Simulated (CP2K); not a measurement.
# CH3BeCl (SMILES [CH3][Be][Cl]): a first try and a second

Wanted: energy and gradient of CH3BeCl, IPEA1-xTB.

Program for the calculation: CP2K 2026.2.

2 further runs of the same task are left out: 2 set aside as unsound or not needed.

### 1 Starting point

CH3BeCl: 6 atoms, total charge 0, spin state singlet. As SMILES, `[CH3][Be][Cl]`. Geometry: a GFN2-xTB relaxation, a rough one for these elements and not checked as a minimum.

Bond lengths: Be1–C2 1.729 Å, Be1–Cl6 1.760 Å, C2–H3 1.088 Å, C2–H4 1.088 Å, C2–H5 1.088 Å. Angles: C2–Be1–Cl6 179.0°, Be1–C2–H3 114.3°, Be1–C2–H4 113.6°, Be1–C2–H5 113.9°, H3–C2–H4 104.6°, H3–C2–H5 104.7°, H4–C2–H5 104.6°.

### 2 First attempt

File gas.inp:

```
&force_eval
 method QUICKSTEP
 &dft
  charge 0
  multiplicity 1
  &QUICKSTEP
   method XTB
   eps_default 1.0E-10
   &xtb
    gfn_type TBLITE
    &tblite
     method IPEA1
    &end tblite
    check_atomic_charges F
   &end xtb
  &end qs
  &poisson
   periodic NONE
   poisson_solver ANALYTIC
  &end poisson
  ! self-consistent field
  &scf
   scf_guess ATOMIC
   eps_scf 1.0E-06
   max_scf 150
   added_mos 2
   &diagonalization
    algorithm STANDARD
   &end diagonalization
   &mixing
    method DIRECT_P_MIXING
    alpha 0.4
   &end mixing
   &smear ON
    method FERMI_DIRAC
    electronic_temperature [K] 300
   &end smear
  &end scf
  &print
   &moments
    periodic F
    reference COM
    max_moment 1
   &end moments
   &mo ON
    energies T
    occupation_numbers T
    ndigits 6
    &each
     qs_scf 0
    &end each
    add_last NUMERIC
   &end mo
   &hirshfeld OFF
   &end hirshfeld
  &end print
 &end dft
 &subsys
  ! box in angstrom
  &cell
   abc [angstrom] 13.5 13.7 15.9
   periodic NONE
  &end cell
  &coord
   Be    -0.015280     0.009450    -1.080060
   C      0.000940     0.000400     0.648900
   H     -0.428000     0.890190     1.105010
   H      0.999220    -0.073520     1.075530
   H     -0.549090    -0.827950     1.090990
   Cl    -0.007790     0.001430    -2.840370
  &end coord
  &topology
   &center_coordinates
   &end center_coordinates
  &end topology
 &end subsys
 &print
  &forces ON
  &end forces
 &end print
&end force_eval

&global
 project gas
 run_type ENERGY_FORCE
 print_level MEDIUM
&end global
```

Run with:

```
$ OMP_NUM_THREADS=1 cp2k.psmp -i gas.inp -o gas.out
```

The log of the run:

```text
Possible matches for unknown subsection

 QUICKSTEP

   keyword UKS in section %__ROOT__%FORCE_EVAL%DFT score:  104
   keyword MULTIP in section %__ROOT__%FORCE_EVAL%DFT score:  104
   keyword ROKS in section %__ROOT__%FORCE_EVAL%DFT score:  103
   enum MULLIKEN in section %__ROOT__%FORCE_EVAL%DFT for keyword PLUS_U_METHOD score:  103
   keyword SUBCELLS in section %__ROOT__%FORCE_EVAL%DFT score:  103

 *******************************************************************************
 *   ___                                                                       *
 *  /   \                                                                      *
 * [ABORT]                                                                     *
 *  \___/               unknown subsection QUICKSTEP of section DFT            *
 *    |                                                                        *
 *  O/|                                                                        *
 * /| |                                                                        *
 * / \                                               input/input_parsing.F:192 *
 *******************************************************************************

 ===== Routine Calling Stack =====

            4 section_vals_parse
            3 section_vals_parse
            2 section_vals_parse
            1 read_input

Program received signal SIGABRT: Process abort signal.

Backtrace for this error:
#0  0x55e656c9f957 in ???
#1  0x55e677554cac in __pthread_kill_implementation
#2  0x55e6774fbfb7 in raise
#3  0x55e6774e5d37 in abort
#4  0x55e657372d83 in ???
#5  0x55e657374297 in ???
#6  0x55e6574e3e77 in ???
#7  0x55e6574e38f7 in ???
#8  0x55e6574e38f7 in ???
#9  0x55e656db9807 in ???
#10  0x55e657624e8b in ???
#11  0x55e657629d0b in ???
#12  0x55e656d40db3 in ???
#13  0x55e656d3ef13 in ???
#14  0x55e6774e6573 in __libc_start_call_main
#15  0x55e6774e6657 in __libc_start_main_impl
#16  0x55e656d3f06f in ???
#17  0xffffffffffffffff in ???
```

Run time: 0.46 s. Hardware: 1 thread of Arm Neoverse N1, shared host; peak memory 0.13 GiB.

### 3 Diagnosis

The input was rejected.

The log says `\___/               unknown subsection QUICKSTEP of section DFT`. Cause: unknown section.

### 4 Second attempt

File molecule.inp:

```
&GLOBAL
  PROJECT_NAME molecule
  RUN_TYPE ENERGY_FORCE
  PRINT_LEVEL MEDIUM
&END

&FORCE_EVAL
  METHOD QUICKSTEP
  &DFT
    &QS
      METHOD XTB
      EPS_DEFAULT 1.0E-10
      &XTB
        GFN_TYPE TBLITE
        &TBLITE
          METHOD IPEA1
        &END
        CHECK_ATOMIC_CHARGES F
      &END
    &END
    &POISSON
      PERIODIC NONE
      POISSON_SOLVER ANALYTIC
    &END
    &SCF
      SCF_GUESS ATOMIC
      EPS_SCF 1.0E-06
      MAX_SCF 150
      ADDED_MOS 2
      &DIAGONALIZATION
        ALGORITHM STANDARD
      &END
      &MIXING
        METHOD DIRECT_P_MIXING
        ALPHA 0.4
      &END
      &SMEAR ON
        METHOD FERMI_DIRAC
        ELECTRONIC_TEMPERATURE [K] 300
      &END
    &END
    &PRINT
      &MOMENTS
        PERIODIC F
        REFERENCE COM
        MAX_MOMENT 1
      &END
      &MO ON
        ENERGIES T
        OCCUPATION_NUMBERS T
        NDIGITS 6
        &EACH
          QS_SCF 0
        &END
        ADD_LAST NUMERIC
      &END
      &HIRSHFELD OFF
      &END
    &END
  &END
  ! atoms, cell and kinds
  &SUBSYS
    &CELL
      ABC 13.5 13.7 15.9
      PERIODIC NONE
    &END
    &COORD
      Be    -0.015280     0.009450    -1.080060
      C      0.000940     0.000400     0.648900
      H     -0.428000     0.890190     1.105010
      H      0.999220    -0.073520     1.075530
      H     -0.549090    -0.827950     1.090990
      Cl    -0.007790     0.001430    -2.840370
    &END
    &TOPOLOGY
      &CENTER_COORDINATES
      &END
    &END
  &END
  &PRINT
    &FORCES ON
    &END
  &END
&END
```

Run with:

```
$ OMP_NUM_THREADS=1 cp2k.psmp -i molecule.inp -o molecule.out
```

The log of the run:

```text
CP2K| version string:                                       CP2K version 2026.2
[...]
 GLOBAL| Method name                                                        CP2K
[...]
 GLOBAL| Run type                                                   ENERGY_FORCE
[...]
                             - Atoms:                                          6
[...]
                             - Spherical basis functions:                     24
[...]
 Number of electrons:                                                         16
[...]
  *** SCF run converged in    14 steps ***
[...]
  Fermi energy:                                                -0.30792415984374
[...]
 TB_DIPOLE| Moment [Debye]         -0.01049070       0.01026112       1.79008282
 TB_DIPOLE| Derivative [a.u.]       0.00000000       0.00000000       0.00000000
[...]
 ENERGY| Total FORCE_EVAL ( QS ) energy [hartree]             -9.249114579141477
 FORCES| Atomic forces [hartree/bohr]
 FORCES|   Atom     x               y               z               |f|
 FORCES|      1  2.98970009E-05  1.93330157E-05  1.82336717E-02   1.82337065E-02
 FORCES|      2  3.09030004E-04 -3.23191069E-04  1.09913228E-02   1.10004149E-02
 FORCES|      3 -2.61388944E-03  5.21219788E-03 -7.04141904E-03   9.14226487E-03
 FORCES|      4  5.54588984E-03 -3.32087767E-04 -6.85608222E-03   8.82457023E-03
 FORCES|      5 -3.24480965E-03 -4.58140868E-03 -6.95483139E-03   8.93799613E-03
 FORCES|      6 -2.61177532E-05  5.15661245E-06 -8.37266187E-03   8.37270420E-03
 FORCES| Sum     6.02409832E-17  1.63655236E-17  3.29597460E-17
 FORCES| Total atomic force                                       7.05914391E-17
[...]
```

Run time: 0.4 s. Hardware: 1 thread of Arm Neoverse N1, shared host; peak memory 0.14 GiB.

### 5 Outcome

At IPEA1-xTB:

| quantity | value |
| --- | --- |
| total energy | -9.24911 Eh |
| dipole moment (from atomic charges alone) | 1.79 D |
| HOMO energy | -12.68 eV |
| LUMO energy | -7.47 eV |
| HOMO–LUMO gap | 5.22 eV |
| largest force on an atom | 0.938 eV/Å |

What this shows: The dipole comes from point charges on the atoms alone, without atomic dipoles, so it is partial. The largest force is 0.94 eV/Å: the shape isn't a stationary point for this species at this level.
